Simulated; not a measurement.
Ag3F:

```xyz
4
Lattice="0.0000 3.2161 3.2161 3.2161 0.0000 3.2161 3.2161 3.2161 0.0000" Properties=species:S:1:pos:R:3 pbc="T T T"
Ag    1.6080    1.6080    1.6080
Ag    4.8241    4.8241    4.8241
Ag    3.2161    3.2161    3.2161
F     0.0000    0.0000    0.0000
```

The cell was built by a generator and needn't be a form met in nature.

Below is the output of the program for this cell. Logs are shortened: lines on timing, memory, paths and dates and some standing lists are left out, and cuts for length are marked.

```text
Warning: RAYON_NUM_THREADS=2 ignored (pool sized by the plan → 2); use --threads N
Engine: dft, aarch64-unknown-linux-gnu
Pseudopotentials: kind: paw
Pseudopotential: Ag, paw, valence charge 19, recommended cutoff 420 eV (normal), Ag.paw
Pseudopotential: F, paw, valence charge 7, recommended cutoff 420 eV (normal), F.paw
Functional definition: PBE
  parameter kappa = 0.804
  parameter beta = 0.06672455060314922
  exchange = pbe_x(kappa = kappa, mu = beta*pi^2/3)
  correlation = pbe_c(beta = beta)
Crystal: 4 atoms, lattice volume = 66.530 Å³
Basis set: ecut = 420 eV, 1291 PW (Γ), exchange–correlation on 64×64×64 points (8 copies of the dense FFT grid, shifted against one another)
Bands: 39, of which v1, the nominal top of the filled ones, is band 32 counted from 1 (31 counted from 0)
Symmetry: 48 space group operations
Space group: Fm-3m (ITA 225), of the structure as read, at distance tolerance 4.1e-5 Å
k-points: 10 of 125
Non-local potential: Ag, projectors of the file, l = 0: 3, l = 1: 2, l = 2: 2, l = 3: 1
Non-local potential: F, projectors of the file, l = 0: 2, l = 1: 2, l = 2: 1
PAW form: soft (Blöchl's): semilocal exchange-correlation on the pseudo side does not see the compensation charge
PAW one-centre angular grid: Ag, 590 points (default); XC on 64 Gauss nodes
PAW one-centre angular grid: F, 110 points (default); XC on 64 Gauss nodes
[... 105 lines left out ...]
  E_band       = -694.861023
  E_kinetic    = 1795.429525
  E_local      = -7019.758029  (includes V_loc(G=0)·N_el)
  E_nonlocal   = 315.165158
  E_hartree    = 3163.523588
  E_xc         = -636.057725
  E_vxc        = -809.294821  (∫ρ·V_xc dr)
  E_paw        = -11908.152057  (= ΣΔE_a)
  E_vpaw       = -1303.453038  (= ΣTr[D̂ρ^β])
  E_aug_tail   = 0.003008  (compensation charges beyond the density's cutoff)
  E_ewald      = -9287.942537
  E_smearing   = -0.015472  (= −TS)
  E_closure    = -0.000000  (closes the sum)
  Σ components = -23577.804543   (vs F -23577.804543, Δ=0.00e0)
--- Forces (eV/Å), atoms counted from 1 ---
  atom   1  Ag     0.00000000    -0.00000000    -0.00000000
  atom   2  Ag     0.00000000     0.00000000    -0.00000000
  atom   3  Ag     0.00000000    -0.00000000     0.00000000
  atom   4  F     -0.00000000     0.00000000     0.00000000
  max |Σ_I F_I| component: 1.48e-16 eV/Å
--- Stress (GPa, compression-positive) ---
       19.997870      -0.000000      -0.000000
       -0.000000      19.997870       0.000000
       -0.000000       0.000000      19.997870
  P = ⅓ Tr σ = 19.9979 GPa (199.979 kbar)
--- Band table (eV; the first three rows and the last of 10) ---
  k-point 0: bands = ["-75.4278", "-75.1330", "-75.1282", "-38.9502", "-38.9502", "-38.9502", "-38.6511", "-38.6511", "-38.6511", "-38.5862", "-38.5862", "-38.5862", "-6.3661", "10.3568", "10.3568", "10.3568", "10.3831", "10.4034", "10.4034", "11.2394", "11.2394", "11.2394", "13.3509", "13.3509", "13.5353", "13.5353", "13.5353", "13.6157", "13.6157", "13.6157", "13.6596", "13.6596", "23.5922", "23.5922", "23.5922", "25.0940", "25.3597", "25.3597", "25.3597"]
  k-point 1: bands = ["-75.4270", "-75.1331", "-75.1289", "-38.9539", "-38.9539", "-38.9496", "-38.6449", "-38.6449", "-38.6372", "-38.6013", "-38.5888", "-38.5888", "-6.3554", "9.8183", "10.1657", "10.1657", "10.8511", "10.8511", "11.0117", "11.2811", "11.2811", "11.9706", "12.6159", "13.0108", "13.0108", "13.2487", "13.2487", "13.5035", "13.5035", "14.0598", "14.0723", "14.0723", "20.2806", "22.9696", "22.9696", "25.0590", "25.9074", "25.9074", "27.6182"]
  k-point 2: bands = ["-75.4257", "-75.1326", "-75.1308", "-38.9597", "-38.9597", "-38.9459", "-38.6338", "-38.6338", "-38.6276", "-38.6155", "-38.5941", "-38.5941", "-6.3386", "9.8614", "10.2384", "10.2384", "10.8903", "10.8903", "10.9433", "11.8704", "11.8704", "12.3786", "12.5265", "12.5265", "12.9233", "12.9233", "13.1907", "13.3172", "13.3172", "14.1094", "14.3188", "14.3188", "17.2574", "22.2919", "22.2919", "25.0060", "26.4828", "26.4828", "27.3311"]
  k-point 9: bands = ["-75.4250", "-75.1326", "-75.1315", "-38.9709", "-38.9569", "-38.9437", "-38.6520", "-38.6173", "-38.6158", "-38.6087", "-38.6011", "-38.5980", "-6.3313", "9.9626", "10.2529", "10.6650", "10.9000", "10.9573", "11.4013", "11.4352", "11.5620", "12.0299", "12.1899", "12.6729", "12.7680", "12.7957", "13.2868", "13.3201", "13.6444", "13.8222", "14.1637", "16.0697", "18.2513", "18.5805", "19.8577", "25.0220", "26.8347", "28.4406", "30.0757"]
--- Relaxed structure (5 steps of the walk, 5 accepted, 2 SCFs on fresh bases) ---
  F+E_penalty+E_count = -23577.80454259 eV   max|allowed force component| = 6.476e-17 eV/Å   (the final SCF, on the basis selected at the relaxed cell)
  cell:  # Å, volume = 56.3611 Å³
    - [-1.4331196284445333e-35, 3.043101051235605, 3.043101051235605]
    - [3.043101051235605, -5.684519799779879e-34, 3.043101051235605]
    - [3.043101051235605, 3.043101051235605, 9.362746110445646e-34]
  atoms:
    - { symbol: Ag, position: [0.25, 0.25, 0.25] }
    - { symbol: Ag, position: [0.7500000000000001, 0.7500000000000001, 0.7500000000000001] }
    - { symbol: Ag, position: [0.5, 0.5, 0.5] }
    - { symbol: F, position: [-1.1202456521433261e-33, 1.9014959204909084e-34, 1.63756626305194e-33] }
```

Question: Write the input and the command behind it.

Answer: Relaxation of cell and atoms with PBE, no spin polarisation. The files as run (others can give the same):

input.yaml
```yaml
crystal:
  lattice:
    - [0.0, 3.21609, 3.21609]
    - [3.21609, 0.0, 3.21609]
    - [3.21609, 3.21609, 0.0]
  atoms:
    - { symbol: Ag, position: [0.25, 0.25, 0.25] }
    - { symbol: Ag, position: [0.75, 0.75, 0.75] }
    - { symbol: Ag, position: [0.5, 0.5, 0.5] }
    - { symbol: F, position: [0.0, 0.0, 0.0] }
hamiltonian:
  xc: pbe
  pseudopotentials: { kind: paw }
kpoints:
  mp_grid: { grid: [5, 5, 5] }
scf:
  occupations: { method: fermi_dirac, width: 0.05 }
output:
  forces: true
  stress: true
  eigenvalues: true
  write_density: true
  write_potential: true
  elf: true
  volumetric_format: npy
relax:
  f_tol: 0.01
  max_steps: 40
  cell: { stress_tol: 0.05, p_target: 20.0 }
```

Potentials or basis: built-in PAW.
Run with:
```console
$ dft run input.yaml --threads 2 --pin off --max-ram 5632MiB --backend cpu --events-out ev --progress --plain --runs-dir out
```

Caveat: the volume moved by over 15 %; the plane-wave basis is chosen anew once the cell has moved, so the energies of steps on either side of that aren't comparable.

Time and hardware: the PBE cell relaxation behind this (4 atoms in its input) took 5.8 s of wall time on 2 threads of Arm Neoverse V1, with a peak memory of 0.34 GiB. The host was shared with other jobs. The program was a development build.
